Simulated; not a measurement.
# MnC2: one candidate of a structure search, part 2 of 2

Aim: relax a trial structure of MnC2 and see where it ends.

DFT PBE, scalar-relativistic, plane waves, PAW. Earlier steps stand in the parts before.

### 4 Relaxation on the finer mesh

The end of the coarse run is made exact in the group found at a tolerance of 0.06 Å and reduced to its primitive cell.

Contents of input.yaml:

```yaml
crystal:
  lattice:
    - [0.0, 2.3486703096, 2.3486703096]
    - [2.3486703096, 0.0, 2.3486703096]
    - [2.3486703096, 2.3486703096, 0.0]
  atoms:
    - { symbol: Mn, position: [0.0, 0.0, 0.0], spin: 1.75 }
    - { symbol: C, position: [0.25, 0.25, 0.25] }
    - { symbol: C, position: [0.75, 0.75, 0.75] }
basis:
  ecutwfc: 420
kpoints:
  mp_grid: { grid: [16, 16, 16] }
hamiltonian:
  xc: pbe
scf:
  occupations: { method: gaussian, width: 0.1 }
output:
  forces: true
  stress: true
  eigenvalues: true
  populations: true
  write_density: true
  write_potential: true
  elf: true
  volumetric_format: npy
magnetization:
  spin_polarized: true
relax:
  adjacent_minimum: "off"
  f_tol: 0.01
  max_steps: 80
  cell: { stress_tol: 0.05 }
```

On the command line:

```bash
dft run input.yaml --threads 1 --pin off --max-ram 2560MiB --backend cpu --events-out ev --progress --plain --runs-dir out
```

Output:

```text
Warning: RAYON_NUM_THREADS=1 ignored (pool sized by the plan → 1); use --threads N
Engine: dft, x86_64-unknown-linux-gnu
Pseudopotentials: kind: paw
Pseudopotential: Mn, paw, valence charge 15, recommended cutoff 420 eV (normal), Mn.paw
Pseudopotential: C, paw, valence charge 4, recommended cutoff 420 eV (normal), C.paw
Functional definition: PBE
  parameter kappa = 0.804
  parameter beta = 0.06672455060314922
  exchange = pbe_x(kappa = kappa, mu = beta*pi^2/3)
  correlation = pbe_c(beta = beta)
Crystal: 3 atoms, lattice volume = 25.912 Å³
Basis set: ecut = 420 eV, 531 PW (Γ), exchange–correlation on 48×48×48 points (8 copies of the dense FFT grid, shifted against one another)
Bands: 17, of which v1, the nominal top of the filled ones, is band 12 counted from 1 (11 counted from 0)
Symmetry: 48 space group operations
Space group: Fm-3m (ITA 225), of the structure as read, at distance tolerance 3.0e-5 Å
Magnetic group: BNS 225.116 (UNI 1618), of the structure as read, at distance tolerance 3.0e-5 Å
k-points: 145 of 4096
Non-local potential: Mn, projectors of the file, l = 0: 3, l = 1: 2, l = 2: 3, l = 3: 1
Non-local potential: C, projectors of the file, l = 0: 2, l = 1: 2, l = 2: 1
PAW form: soft (Blöchl's): semilocal exchange-correlation on the pseudo side does not see the compensation charge
PAW one-centre angular grid: Mn, 590 points (default); XC on 64 Gauss nodes
PAW one-centre angular grid: C, 110 points (default); XC on 64 Gauss nodes
Initial density: superposition of atomic densities (chi_scale 0.1, normalization cell, long waves kept (reshape's long-wave potential 0.00 eV rms))
Starting moments: Σ|m| = 1.75 μB on 1 of 3 sites
Initial wavefunctions: pseudopotential atomic-orbital guess
Functional: x = pbe(κ = 0.804, μ = 0.2195149727645171), c = pbe(β = 0.06672455060314922)
SCF iter   1: F=—  HF=-4397.614448 eV  |F-HF|=—  |Δ(HF+E_count)|=         —  Δρ=1.08e-1 (↑1.08e-1 ↓9.60e-2)  dr2=9.05e0  dr2_m=1.09e-1  M=1.342 μB ∫|m|=1.676 μB  β_m=0.30  ethr=3.10e-3  ⟨swp⟩=4.5  Hψ=20282  notcnv=0
Mixer restart at iter 1: flushing history
preconditioner: auto → none  [metal: Δε(μ)=0.006 eV  Ē_g=8.882 eV  σ=0.100 eV  W_gap=0.03  n_scr=8 (ndim 8)  ℏωp=28.3 eV  f_vac=0.000  D(μ)=2.20/eV (n_scr^D=26)  sad-step TF]
SCF iter   2: F=—  HF=-4394.405122 eV  |F-HF|=—  |Δ(HF+E_count)|=    3.21e0  Δρ=3.43e-2 (↑2.17e-2 ↓3.43e-2)  dr2=4.07e-1  dr2_m=9.05e-2  M=1.583 μB ∫|m|=1.843 μB  β_m=0.32  ethr=3.10e-3  ⟨swp⟩=3.0  Hψ=12454  notcnv=0  defer=278
SCF iter   3: F=—  HF=-4394.594471 eV  |F-HF|=—  |Δ(HF+E_count)|=   1.89e-1  Δρ=2.90e-2 (↑2.90e-2 ↓1.66e-2)  dr2=2.39e-1  dr2_m=6.94e-2  M=1.665 μB ∫|m|=1.891 μB  β_m=0.66  ethr=1.77e-3  ⟨swp⟩=2.0  Hψ=8056  notcnv=0  defer=280
SCF iter   4: F=—  HF=-4395.536859 eV  |F-HF|=—  |Δ(HF+E_count)|=         —  Δρ=2.73e-2 (↑2.73e-2 ↓6.92e-3)  dr2=2.07e-1  dr2_m=4.23e-2  M=1.746 μB ∫|m|=1.990 μB  β_m=0.66  ethr=1.04e-3  ⟨swp⟩=3.0  Hψ=8898  notcnv=0  defer=281
Mixer restart at iter 4: flushing history
SCF iter   5: F=—  HF=-4395.867399 eV  |F-HF|=—  |Δ(HF+E_count)|=   3.31e-1  Δρ=3.56e-2 (↑3.56e-2 ↓1.86e-2)  dr2=6.27e-1  dr2_m=2.20e-2  M=1.584 μB ∫|m|=1.863 μB  β_m=0.47  ethr=8.98e-4  ⟨swp⟩=3.0  Hψ=12425  notcnv=0  defer=301  recentre
SCF iter   6: F=—  HF=-4395.668475 eV  |F-HF|=—  |Δ(HF+E_count)|=   1.99e-1  Δρ=1.89e-2 (↑1.89e-2 ↓6.76e-3)  dr2=1.47e-1  dr2_m=1.24e-2  M=1.723 μB ∫|m|=1.975 μB  β_m=0.43  ethr=8.98e-4  ⟨swp⟩=2.8  Hψ=10721  notcnv=0  defer=309
SCF iter   7: F=—  HF=-4395.722787 eV  |F-HF|=—  |Δ(HF+E_count)|=   5.43e-2  Δρ=5.75e-3 (↑5.75e-3 ↓3.02e-3)  dr2=1.91e-2  dr2_m=7.79e-4  M=1.691 μB ∫|m|=1.949 μB  β_m=0.71  ethr=6.41e-4  ⟨swp⟩=2.3  Hψ=8355  notcnv=0  defer=310
SCF iter   8: F=—  HF=-4395.736527 eV  |F-HF|=—  |Δ(HF+E_count)|=   1.37e-2  Δρ=6.21e-4 (↑3.32e-4 ↓6.21e-4)  dr2=2.95e-5  dr2_m=5.19e-5  M=1.673 μB ∫|m|=1.933 μB  β_m=0.75  ethr=8.32e-5  ⟨swp⟩=2.2  Hψ=8513  notcnv=0  defer=308
SCF iter   9: F=—  HF=-4395.736549 eV  |F-HF|=—  |Δ(HF+E_count)|=   2.24e-5  Δρ=2.57e-4 (↑1.22e-4 ↓2.57e-4)  dr2=1.74e-5  dr2_m=6.28e-6  M=1.672 μB ∫|m|=1.932 μB  β_m=0.88  ethr=1.28e-7  ⟨swp⟩=2.2  Hψ=7658  notcnv=0  defer=308
SCF iter  10: F=—  HF=-4395.736581 eV  |F-HF|=—  |Δ(HF+E_count)|=   3.21e-5  Δρ=4.52e-5 (↑1.84e-5 ↓4.52e-5)  dr2=1.90e-7  dr2_m=2.21e-7  M=1.670 μB ∫|m|=1.931 μB  β_m=0.87  ethr=7.56e-8  ⟨swp⟩=2.0  Hψ=7093  notcnv=0  defer=308
SCF iter  11: F=—  HF=-4395.736581 eV  |F-HF|=—  |Δ(HF+E_count)|=   5.65e-8  Δρ=1.65e-5 (↑1.65e-5 ↓1.47e-5)  dr2=2.38e-7  dr2_m=4.09e-9  M=1.670 μB ∫|m|=1.931 μB  β_m=0.94  ethr=8.28e-10  ⟨swp⟩=2.0  Hψ=8158  notcnv=0  defer=308
SCF iter  12: F=—  HF=-4395.736581 eV  |F-HF|=—  |Δ(HF+E_count)|=   5.45e-8  Δρ=4.00e-6 (↑2.46e-6 ↓4.00e-6)  dr2=9.02e-9  dr2_m=4.59e-10  M=1.670 μB ∫|m|=1.931 μB  β_m=0.97  ethr=8.28e-10  ⟨swp⟩=2.4  Hψ=6769  notcnv=0  defer=308
SCF iter  13: F=-4395.736581 eV  HF=-4395.736581 eV  |F-HF|=3.00e-10  |Δ(HF+E_count)|=   2.96e-9  Δρ=8.00e-7 (↑8.00e-7 ↓5.50e-7)  dr2=3.51e-10  dr2_m=2.53e-11  M=1.670 μB ∫|m|=1.931 μB  ethr=3.92e-11  ⟨swp⟩=8.0  Hψ=27922  notcnv=0
SCF 1 converged in 13 iterations: F = -4395.736581 eV  dr2 = 3.51e-10
relax step   1: F+E_penalty+E_count = -4395.73658134 eV  Δ(F+E_penalty+E_count) = +0.000e0 eV  max|allowed force component| = 1.850e-17 eV/Å  Δτ_max = 0.0000 Å  P = -0.667 GPa  Ω = 25.912 Å³  (13 SCF iters, dr2 threshold 1.00e-7 eV, accepted)
[... 14 lines left out ...]
relax step   2: F+E_penalty+E_count = -4395.73679831 eV  Δ(F+E_penalty+E_count) = -2.170e-4 eV  max|allowed force component| = 9.560e-17 eV/Å  Δτ_max = 0.0000 Å  P = -0.344 GPa  Ω = 25.874 Å³  energy of the carried Pulay correction = +9.932e-5 eV  (7 SCF iters, dr2 threshold 3.00e-7 eV, accepted)
[... 11 lines left out ...]
relax step   3: F+E_penalty+E_count = -4395.73694589 eV  Δ(F+E_penalty+E_count) = -1.476e-4 eV  max|allowed force component| = 2.513e-16 eV/Å  Δτ_max = 0.0000 Å  P = +0.003 GPa  Ω = 25.835 Å³  energy of the carried Pulay correction = +2.049e-4 eV  (7 SCF iters, dr2 threshold 2.96e-7 eV, accepted)
[... 11 lines left out ...]
relax step   4: F+E_penalty+E_count = -4395.73674726 eV  Δ(F+E_penalty+E_count) = +1.986e-4 eV  max|allowed force component| = 2.082e-16 eV/Å  Δτ_max = 0.0000 Å  P = -0.006 GPa  Ω = 25.835 Å³  stress off target by 6.47e-3 GPa  SCF on the basis re-selected at this cell (its energy is not comparable with the rows above)  (7 SCF iters)
basis re-selected at this cell: Δ(F+E_penalty+E_count) = +1.986e-4 eV, ΔP = -0.009 GPa vs the last step (what re-selecting the basis moved, of the pressure what is left beyond the Pulay correction that the steps carried, after the strain that the cell walked since its last selection, with what the two solves' SCF thresholds leave and, on support functions, any second-order correction that the steps lacked; it is no measure of the basis error at this ecutwfc). This SCF's stress stands 6.47e-3 GPa from its target on what of the cell is left free (relax.cell.stress_tol is 5.00e-2 GPa) and its largest allowed force component is 2.08e-16 eV/Å (relax.f_tol is 1.00e-2 eV/Å): within both
SCF converged after 7 iterations
Magnetization: 1.6633 μB (12.3316 up, 10.6684 down)
Absolute magnetization: 1.9220 μB (∫|ρ↑−ρ↓|, with the PAW one-centre terms)
Spin contamination: 0.0772 ħ² per cell (⟨S²⟩ above its minimum at these occupations)
Per-site moments (μB) at R_I (Å): [(1.5516625699945108, 0.8381972737898196), (-0.051267349881822466, 0.8381972737898196), (-0.051267349881822306, 0.8381972737898196)]
Free energy (F): -4395.736747 eV
Harris-Foulkes:  -4395.736747 eV  (|F-HF|=2.73e-12)
Internal energy: -4395.727964 eV  (E = F + TS)
E sigma→0 (E₀):  -4395.732356 eV
Entropy (-TS):   -0.008783 eV (-2.928 meV/atom)
Fermi energy:    13.759323 eV
--- Per-component energies (eV) ---
  E_band       = -208.389638
  E_kinetic    = 475.374389
  E_local      = -2199.294396  (includes V_loc(G=0)·N_el)
  E_nonlocal   = 291.145497
  E_hartree    = 895.638528
  E_xc         = -209.323902
  E_vxc        = -264.150948  (∫ρ·V_xc dr)
  E_paw        = -1492.636312  (= ΣΔE_a)
  E_vpaw       = -302.741283  (= ΣTr[D̂ρ^β])
  E_aug_tail   = -0.000000  (compensation charges beyond the density's cutoff)
  E_ewald      = -2156.631769
  E_smearing   = -0.008783  (= −TS)
  E_closure    = 0.000000  (closes the sum)
  Σ components = -4395.736747   (vs F -4395.736747, Δ=0.00e0)
--- Forces (eV/Å), atoms counted from 1 ---
  atom   1  Mn    -0.00000000     0.00000000     0.00000000
  atom   2  C      0.00000000     0.00000000     0.00000000
  atom   3  C     -0.00000000    -0.00000000    -0.00000000
  max |Σ_I F_I| component: 4.63e-17 eV/Å
--- Stress (GPa, compression-positive) ---
       -0.006469      -0.000000      -0.000000
       -0.000000      -0.006469      -0.000000
       -0.000000       0.000000      -0.006469
  P = ⅓ Tr σ = -0.0065 GPa (-0.065 kbar)
--- Band table (eV; the first three rows and the last of 290) ---
  k-point 0 ↑: bands = ["-66.5443", "-35.2920", "-35.2920", "-35.2920", "-1.4919", "7.9933", "7.9933", "7.9933", "9.5764", "11.8012", "11.8012", "16.7185", "16.7185", "16.7185", "18.2574", "18.2574", "18.2574"]
  k-point 1 ↑: bands = ["-66.5441", "-35.2938", "-35.2923", "-35.2923", "-1.4231", "7.5765", "8.0318", "8.0318", "10.0282", "11.7617", "11.7617", "16.5055", "16.6493", "16.6493", "18.1293", "18.2228", "18.2228"]
  k-point 2 ↑: bands = ["-66.5437", "-35.2990", "-35.2931", "-35.2931", "-1.2189", "6.8318", "8.1424", "8.1424", "10.8670", "11.6604", "11.6604", "15.8964", "16.4155", "16.4155", "17.8428", "18.1630", "18.1630"]
  k-point 144 ↓: bands = ["-64.6393", "-33.4717", "-33.4717", "-33.4562", "3.3199", "3.3199", "7.3320", "7.7839", "11.5141", "11.5141", "12.5923", "14.7931", "15.5679", "17.9623", "17.9623", "18.3072", "20.6410"]
--- Relaxed structure (3 steps of the walk, 3 accepted, 1 SCFs on fresh bases) ---
  F+E_penalty+E_count = -4395.73674726 eV   max|allowed force component| = 2.082e-16 eV/Å   (the final SCF, on the basis selected at the relaxed cell)
  cell:  # Å, volume = 25.8348 Å³
    - [1.9187260311372458e-34, 2.346343862577274, 2.346343862577274]
    - [2.346343862577274, 1.464919459457482e-34, 2.346343862577274]
    - [2.346343862577274, 2.346343862577274, -2.4680708284338016e-35]
  atoms:
    - { symbol: Mn, position: [1.4948074151172887e-35, 6.263954882396254e-36, 1.1246646266120552e-35] }
    - { symbol: C, position: [0.24999999999999997, 0.24999999999999997, 0.24999999999999997] }
    - { symbol: C, position: [0.7499999999999999, 0.7499999999999999, 0.7499999999999999] }
--- Löwdin populations: 3 sites ---
  site symbol       q [e]    m [muB]
     0     Mn     14.1544     1.7758
     1      C      4.3879    -0.0619
     2      C      4.3879    -0.0619
  spilling = 0.003037 (of n_electrons = 23.000000)
```

Run time: 28 s. Hardware: 1 thread of Intel Xeon 6975P-C (Granite Rapids), shared host; peak memory 0.47 GiB.

Step by step:

```csv
step,E - E(step 1) (eV/cell),largest force component (eV/Å),pressure (GPa),volume (Å³)
1,0.0000,0.0000,-0.67,25.91
2,-0.0002,0.0000,-0.34,25.87
3,-0.0004,0.0000,0.00,25.83
4,-0.0002,0.0000,-0.01,25.83
```

Step 1 is the start. Step 4 repeats the geometry before it on a plane-wave basis chosen anew for that cell, so its energy need not be comparable with the rows above.

Lengths and angles in the start's conventional setting:

|  | before | after | change |
| --- | --- | --- | --- |
| a (Å) | 4.697 | 4.693 | -0.1 % |
| b (Å) | 4.697 | 4.693 | -0.1 % |
| c (Å) | 4.697 | 4.693 | -0.1 % |
| volume (Å³/atom) | 8.64 | 8.61 | -0.3 % |
| shortest distance (Å) | 2.034 | 2.032 | -0.1 % |
| space group (0.01 Å) | Fm-3m | Fm-3m | same |

The run keeps the 48 symmetry operations of the start, so it could not have lowered the symmetry.

By site:

```csv
atom,moment in the atom's sphere (μB),Löwdin electrons
Mn1,1.55,14.15
C2,-0.05,4.39
C3,-0.05,4.39
```

The maps below are laid out on this run's own conventional cell (a, b, c = 4.693, 4.693, 4.693 Å).

Density in a lattice plane of the grid's cell (edges 4.69 and 4.69 Å, at 0.250 of the third edge), which holds C.

Values in e/Å³, 12 rows by 12 columns:
```
0.25 0.33 0.55 0.69 0.55 0.33 0.25 0.33 0.55 0.69 0.55 0.33
0.33 0.55 1.20 1.54 1.21 0.55 0.33 0.55 1.20 1.54 1.21 0.55
0.38 0.69 1.54 1.57 1.54 0.69 0.38 0.69 1.54 1.57 1.54 0.69
0.33 0.55 1.21 1.54 1.20 0.55 0.33 0.55 1.21 1.54 1.20 0.55
0.25 0.33 0.55 0.69 0.55 0.33 0.25 0.33 0.55 0.69 0.55 0.33
0.21 0.25 0.33 0.38 0.33 0.25 0.21 0.25 0.33 0.38 0.33 0.25
0.25 0.33 0.55 0.69 0.55 0.33 0.25 0.33 0.55 0.69 0.55 0.33
0.33 0.55 1.20 1.54 1.21 0.55 0.33 0.55 1.20 1.54 1.21 0.55
0.38 0.69 1.54 1.57 1.54 0.69 0.38 0.69 1.54 1.57 1.54 0.69
0.33 0.55 1.21 1.54 1.20 0.55 0.33 0.55 1.21 1.54 1.20 0.55
0.25 0.33 0.55 0.69 0.55 0.33 0.25 0.33 0.55 0.69 0.55 0.33
0.21 0.25 0.33 0.38 0.33 0.25 0.21 0.25 0.33 0.38 0.33 0.25
```
Columns run along the first of these edges and rows up along the second, over one cell in 12 and 12 even steps from the bottom left corner. Atoms in the plane (fractional): C at (0.25, 0.25), C at (0.75, 0.75), C at (0.25, 0.75), C at (0.75, 0.25).

ELF in the same plane.

Ten even steps from ' ' (0.01) to '@' (0.76):
```
....::==****##****==--......--==****##****==--..
::--++##@@@@@@@@@@##++--::--++##@@@@@@@@@@##++--
--==##@@@@%%%%%%@@@@##==--==##@@@@%%%%%%@@@@##==
==**@@@@%%==::==%%@@@@**==**@@@@%%==::==%%@@@@**
==**@@@@**..  ..**@@@@**==**@@@@**..  ..**@@@@**
==**@@@@%%==::==%%@@@@**==**@@@@%%==::==%%@@@@**
--==##@@@@%%%%%%@@@@##==--==##@@@@%%%%%%@@@@##==
::--++##@@@@@@@@@@##++--::--++##@@@@@@@@@@##++--
....--==****##****==--......--==****##****==::..
......::--======--::..........::--======--::....
....--==****##****==--......::==****##****==--..
::--++##@@@@@@@@@@##++--::--++##@@@@@@@@@@##++--
--==##@@@@%%%%%%@@@@##==--==##@@@@%%%%%%@@@@##==
==**@@@@%%==::==%%@@@@**==**@@@@%%==::==%%@@@@**
==**@@@@**..  ..**@@@@**==**@@@@**..  ..**@@@@**
==**@@@@%%==::==%%@@@@**==**@@@@%%==::==%%@@@@**
--==##@@@@%%%%%%@@@@##==--==##@@@@%%%%%%@@@@##==
::--++##@@@@@@@@@@##++--::--++##@@@@@@@@@@##++--
....--==****##****==::......--==****##****==--..
......::--======--::..........::--======--::....
```
Columns run along the first of these edges and rows up along the second, over one cell in 24 and 20 even steps from the bottom left corner. Atoms in the plane (fractional): C at (0.25, 0.25), C at (0.75, 0.75), C at (0.25, 0.75), C at (0.75, 0.25).

Both are smooth fields of the valence electrons: close to the nuclei they are not physical.

Spin density (up less down) in a lattice plane of the grid's cell (edges 4.69 and 4.69 Å, at 0.250 of the third edge), which holds C.

Values in e/Å³, 12 rows by 12 columns:
```
 0.03  0.01 -0.01 -0.01 -0.01  0.01  0.03  0.01 -0.01 -0.01 -0.01  0.01
 0.00 -0.01 -0.02 -0.04 -0.02 -0.01  0.00 -0.01 -0.02 -0.04 -0.02 -0.01
 0.00 -0.01 -0.04 -0.05 -0.04 -0.01  0.00 -0.01 -0.04 -0.05 -0.04 -0.01
 0.00 -0.01 -0.02 -0.04 -0.02 -0.01  0.00 -0.01 -0.02 -0.04 -0.02 -0.01
 0.03  0.01 -0.01 -0.01 -0.01  0.01  0.03  0.01 -0.01 -0.01 -0.01  0.01
 0.05  0.03  0.00  0.00  0.00  0.03  0.05  0.03  0.00  0.00  0.00  0.03
 0.03  0.01 -0.01 -0.01 -0.01  0.01  0.03  0.01 -0.01 -0.01 -0.01  0.01
 0.00 -0.01 -0.02 -0.04 -0.02 -0.01  0.00 -0.01 -0.02 -0.04 -0.02 -0.01
 0.00 -0.01 -0.04 -0.05 -0.04 -0.01  0.00 -0.01 -0.04 -0.05 -0.04 -0.01
 0.00 -0.01 -0.02 -0.04 -0.02 -0.01  0.00 -0.01 -0.02 -0.04 -0.02 -0.01
 0.03  0.01 -0.01 -0.01 -0.01  0.01  0.03  0.01 -0.01 -0.01 -0.01  0.01
 0.05  0.03  0.00  0.00  0.00  0.03  0.05  0.03  0.00  0.00  0.00  0.03
```
Columns run along the first of these edges and rows up along the second, over one cell in 12 and 12 even steps from the bottom left corner. Atoms in the plane (fractional): C at (0.25, 0.25), C at (0.75, 0.75), C at (0.25, 0.75), C at (0.75, 0.25).

Outside the cores ELF peaks at 0.84 on the C–Mn line, 0.7 Å from C.

### 5 Outcome

The summary covers parts 1 to 2. Changes of volume or cell count from the first structure of part 1.

| quantity | value |
| --- | --- |
| symmetry at the end (tolerance 0.05 Å) | space group Fm-3m (No. 225) |
| conventional cell | a = 4.693 Å, b = 4.693 Å, c = 4.693 Å, α = 90.00°, β = 90.00°, γ = 90.00° |
| volume | 8.61 Å³/atom |
| energy over the elements | +1.67 eV/atom |
| gap on the mesh | none (metal) |
| total moment | 1.66 μB/cell |

The space group Fm-3m (No. 225) is kept, and the volume per atom shrinks by 17.2 % from the first guess. With a positive formation energy it can't be a ground state. No finished test with a distortion of lower symmetry is shown, so the end may be a saddle point. Other magnetic orders were not searched.
